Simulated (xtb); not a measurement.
# A workflow on CH3AlCl (SMILES [CH3][Al][Cl])

Wanted: an optimisation with harmonic vibrations (doublet CH3AlCl, GFN0-xTB), then an optimisation with harmonic vibrations (singlet CH3BN−, GFN0-xTB), then an optimisation with harmonic vibrations (doublet C2H6AlBClN−, GFN0-xTB) of CH3AlCl and its partners. 

The calculation is run with xtb 6.7.1 later snapshot.

## Step 1: The structure to begin with

CH3AlCl: 6 atoms, total charge 0, spin state doublet. As SMILES, `[CH3][Al][Cl]`. The shape is that of a PBE0-D4/def2-TZVP optimisation. The run starts from this shape.

Bond lengths: C1–Al2 1.964 Å, Al2–Cl3 2.122 Å, C1–H4 1.093 Å, C1–H5 1.094 Å, C1–H6 1.094 Å. Angles: C1–Al2–Cl3 117.4°, Al2–C1–H4 110.2°, Al2–C1–H5 110.4°, Al2–C1–H6 110.4°, H4–C1–H5 109.1°, H4–C1–H6 109.1°, H5–C1–H6 107.5°.

## Step 2: An optimisation with harmonic vibrations at GFN0-xTB (run 1)

coord

```
$coord
     -0.834125111410      0.848487029957     -0.542729342993  c
      0.232625285941     -2.556610474006      0.480935298717  al
      3.833498416416     -2.922083506509      2.208711894463  cl
      0.633625169587      2.224774566522     -0.078234661560  h
     -2.585523283713      1.375342673503      0.419708172279  h
     -1.200354034362      0.908958265945     -2.575885680477  h
$end
```

Launch:

```console
xtb coord --ohess tight --uhf 1 --gfn 0 > out.txt
```

What it wrote:

```text
* xtb version 6.7.1
[...]
          :  # basis functions                  30          :
[...]
          :  # electrons                        17          :
[...]
 Zeroth order Hamiltonian       ...        0 min,  0.000 sec ( 16.855%)
[...]
   *** GEOMETRY OPTIMIZATION CONVERGED AFTER 12 ITERATIONS ***
[...]
         ::                     SUMMARY                     ::
         :::::::::::::::::::::::::::::::::::::::::::::::::::::
         :: total energy              -9.332303877398 Eh    ::
         :: gradient norm              0.000028389847 Eh/a0 ::
         :: HOMO-LUMO gap              4.547702611714 eV    ::
         ::.................................................::
         :: H0 energy                 -9.335446410501 Eh    ::
         :: repulsion energy           0.064285343729 Eh    ::
         :: electrostat energy        -0.060054901384 Eh    ::
         :: -> Gsolv                   0.000000000000 Eh    ::
         ::    -> Gsasa                0.000000000000 Eh    ::
         ::    -> Gshift               0.000000000000 Eh    ::
         :: dispersion energy         -0.001087909242 Eh    ::
         :: short-range corr.          0.000000000000 Eh    ::
         :: add. restraining           0.000000000000 Eh    ::
         :: total charge              -0.000000000000 e     ::
         :::::::::::::::::::::::::::::::::::::::::::::::::::::
[...]
         9        1.0000           -0.3492391              -9.5033 (HOMO)
        10                         -0.1821141              -4.9556 (LUMO)
[...]
          | TOTAL ENERGY               -9.332303877398 Eh   |
          | TOTAL ENTHALPY             -9.293559903449 Eh   |
          | TOTAL FREE ENERGY          -9.329263502998 Eh   |
          | GRADIENT NORM               0.000028389847 Eh/α |
[...]
```

Standard error:

```text
normal termination of xtb
```

It also wrote vibspectrum:

```text
$vibrational spectrum
#  mode     symmetry     wave number   IR intensity    selection rules
#                         cm**(-1)      (km*mol⁻¹)        IR
     1                      -0.00         0.00000          -
     2                      -0.00         0.00000          -
     3                       0.00         0.00000          -
     4                       0.00         0.00000          -
     5                       0.00         0.00000          -
     6                       0.00         0.00000          -
     7        a           -104.39         1.14431         YES
     8        a             98.13        15.18238         YES
     9        a            103.37         1.36034         YES
    10        a            237.70         7.58058         YES
    11        a            278.09         5.86150         YES
    12        a            405.49         0.15903         YES
    13        a           1106.16        26.65056         YES
    14        a           1400.14        14.61085         YES
    15        a           1413.35        12.97644         YES
    16        a           2953.56         2.81883         YES
    17        a           3057.31         2.01060         YES
    18        a           3083.37         0.24564         YES
$end
```

It took 0.058 s on 1 thread of Arm Neoverse V2, shared host.

## Step 3: CH3BN−: an optimisation with harmonic vibrations at GFN0-xTB (run 2)

coord

```
$coord
     -0.518200697895      0.683400555710     -0.463096284101  b
      1.043487868757     -1.378895358617      0.931767260269  c
      2.207445777959     -2.914449012965      1.971872519263  n
     -2.540925747172     -0.231378066699     -1.111291242109  h
      0.674481048401      1.387814865925     -2.315632598594  h
     -0.866269352790      2.453488119385      0.986361448010  h
$end
```

Launch:

```console
xtb coord -c -1 -u 0 --ohess tight --gfn0 | tee run.log
```

What it wrote:

```text
* xtb version 6.7.1
[...]
          :  # basis functions                  18          :
[...]
          :  # electrons                        16          :
[...]
 Zeroth order Hamiltonian       ...        0 min,  0.000 sec ( 18.576%)
[...]
   *** GEOMETRY OPTIMIZATION CONVERGED AFTER 7 ITERATIONS ***
[...]
         ::                     SUMMARY                     ::
         :::::::::::::::::::::::::::::::::::::::::::::::::::::
         :: total energy              -9.520379021234 Eh    ::
         :: gradient norm              0.000349985096 Eh/a0 ::
         :: HOMO-LUMO gap              5.668659322666 eV    ::
         ::.................................................::
         :: H0 energy                 -8.411937804129 Eh    ::
         :: repulsion energy           0.136213502435 Eh    ::
         :: electrostat energy        -1.219521982705 Eh    ::
         :: -> Gsolv                   0.000000000000 Eh    ::
         ::    -> Gsasa                0.000000000000 Eh    ::
         ::    -> Gshift               0.000000000000 Eh    ::
         :: dispersion energy         -0.001108125249 Eh    ::
         :: short-range corr.         -0.024024611585 Eh    ::
         :: add. restraining           0.000000000000 Eh    ::
         :: total charge              -1.000000000000 e     ::
         :::::::::::::::::::::::::::::::::::::::::::::::::::::
[...]
         8        2.0000           -0.4552775             -12.3887 (HOMO)
         9                         -0.2469581              -6.7201 (LUMO)
[...]
          | TOTAL ENERGY               -9.520379021234 Eh   |
          | TOTAL ENTHALPY             -9.478874651207 Eh   |
          | TOTAL FREE ENERGY          -9.506946609360 Eh   |
          | GRADIENT NORM               0.000349985096 Eh/α |
[...]
```

Standard error:

```text
normal termination of xtb
```

It also wrote vibspectrum:

```text
$vibrational spectrum
#  mode     symmetry     wave number   IR intensity    selection rules
#                         cm**(-1)      (km*mol⁻¹)        IR
     1                      -0.00         0.00000          -
     2                      -0.00         0.00000          -
     3                       0.00         0.00000          -
     4                       0.00         0.00000          -
     5                       0.00         0.00000          -
     6                       0.00         0.00000          -
     7        a            305.65        31.50163         YES
     8        a            305.71        31.49833         YES
     9        a            874.12        10.76329         YES
    10        a            874.20        10.75854         YES
    11        a            901.80         0.24543         YES
    12        a           1248.86         2.72348         YES
    13        a           1308.44         0.74749         YES
    14        a           1308.57         0.74950         YES
    15        a           2149.96        10.56188         YES
    16        a           2269.01        42.75501         YES
    17        a           2269.10        42.76124         YES
    18        a           2290.76        53.59923         YES
$end
```

Run time: 0.034 s. Hardware: 1 thread of Arm Neoverse V2, shared host.

## Step 4: C2H6AlBClN−: an optimisation with harmonic vibrations at GFN0-xTB (run 3)

coord

```
$coord
     -0.847409886066      0.868669304968     -0.528140657310  c
      0.219340511285     -2.536428198995      0.495523984399  al
      3.820213641760     -2.901901231498      2.223300580145  cl
      0.620340394931      2.244956841533     -0.063645975877  h
     -2.598808058369      1.395524948514      0.434296857961  h
     -1.213638809018      0.929140540956     -2.561296994795  h
     -8.716399544359      1.167964128586      2.141191980030  b
     -7.638499762872      3.171489560437      0.280643226768  c
     -6.836292125707      4.665110192080     -1.105036248636  n
     -6.971823283366     -0.137950007098      2.915431670550  h
    -10.256280671533     -0.137420883783      1.011929442476  h
     -9.737305185927      2.268540623568      3.902397830920  h
$end
```

Launch:

```console
xtb coord --ohess tight -c -1 --uhf 1 --gfn 0 > xtb.out
```

What it wrote:

```text
* xtb version 6.7.1
   ID    Z sym.   atoms
    1    6 c      1, 8
    2   13 al     2
    3   17 cl     3
    4    1 h      4-6, 10-12
    5    5 b      7
    6    7 n      9

           -------------------------------------------------
          |                Calculation Setup                |
           -------------------------------------------------

[... 279 lines left out ...]
 * total energy  :   -18.8980928 Eh     change       -0.7701305E-03 Eh
[... 509 lines left out ...]
 * total energy  :   -18.9873443 Eh     change       -0.3999852E-03 Eh
[... 498 lines left out ...]
 * total energy  :   -19.0047866 Eh     change       -0.2350097E-04 Eh
[... 487 lines left out ...]
 * total energy  :   -19.0065597 Eh     change       -0.3850976E-04 Eh
[... 402 lines left out ...]
   *** FAILED TO CONVERGE GEOMETRY OPTIMIZATION IN 219 ITERATIONS ***
[... 314 lines left out ...]
          | TOTAL ENERGY              -19.007425677784 Eh   |
[... 6 lines left out ...]
------------------------------------------------------------------------
------------------------------------------------------------------------
 total:
 * wall-time:     0 d,  0 h,  0 min,  0.509 sec
 *  cpu-time:     0 d,  0 h,  0 min,  0.509 sec
 * ratio c/w:     1.000 speedup
 SCF:
 * wall-time:     0 d,  0 h,  0 min,  0.002 sec
 *  cpu-time:     0 d,  0 h,  0 min,  0.002 sec
 * ratio c/w:     1.000 speedup
 ANC optimizer:
 * wall-time:     0 d,  0 h,  0 min,  0.386 sec
 *  cpu-time:     0 d,  0 h,  0 min,  0.386 sec
 * ratio c/w:     1.000 speedup
 analytical hessian:
 * wall-time:     0 d,  0 h,  0 min,  0.113 sec
 *  cpu-time:     0 d,  0 h,  0 min,  0.113 sec
 * ratio c/w:     1.000 speedup
```

Standard error:

```text
normal termination of xtb
```

It took 0.52 s on 1 thread of Arm Neoverse V2, shared host.

The run stopped without converging.

## Step 5: What came out

| quantity | value |
| --- | --- |
| run 1, GFN0-xTB: total energy at the end | -9.33230 Eh |
| run 1, GFN0-xTB: dipole moment | 3.59 D |
| run 1, GFN0-xTB: HOMO energy (partly filled) | -9.50 eV |
| run 1, GFN0-xTB: LUMO energy | -4.96 eV |
| run 1, GFN0-xTB: dispersion energy | -2.86 kJ/mol |
| run 1, GFN0-xTB: mean polarisability (D4 model) | 66.7 bohr³ |
| run 1, GFN0-xTB: lowest harmonic wavenumber | 104i cm⁻¹ (imaginary) |
| run 1, GFN0-xTB: highest harmonic wavenumber | 3083 cm⁻¹ |
| CH3BN−: total energy at the end | -9.52038 Eh |
| CH3BN−: HOMO energy | -12.39 eV |
| CH3BN−: LUMO energy | -6.72 eV |
| CH3BN−: HOMO–LUMO gap | 5.67 eV |
| CH3BN−: dispersion energy | -2.91 kJ/mol |
| CH3BN−: mean polarisability (D4 model) | 37.6 bohr³ |
| CH3BN−: lowest harmonic wavenumber | 306 cm⁻¹ |
| CH3BN−: highest harmonic wavenumber | 2291 cm⁻¹ |
| CH3BN−: zero-point energy | 96.3 kJ/mol |
| C2H6AlBClN− | no result (not converged) |

1 mode is imaginary (lowest 104i cm⁻¹): a first-order saddle point. All 12 modes (CH3BN−) are real, so the shape is a minimum at this level. 
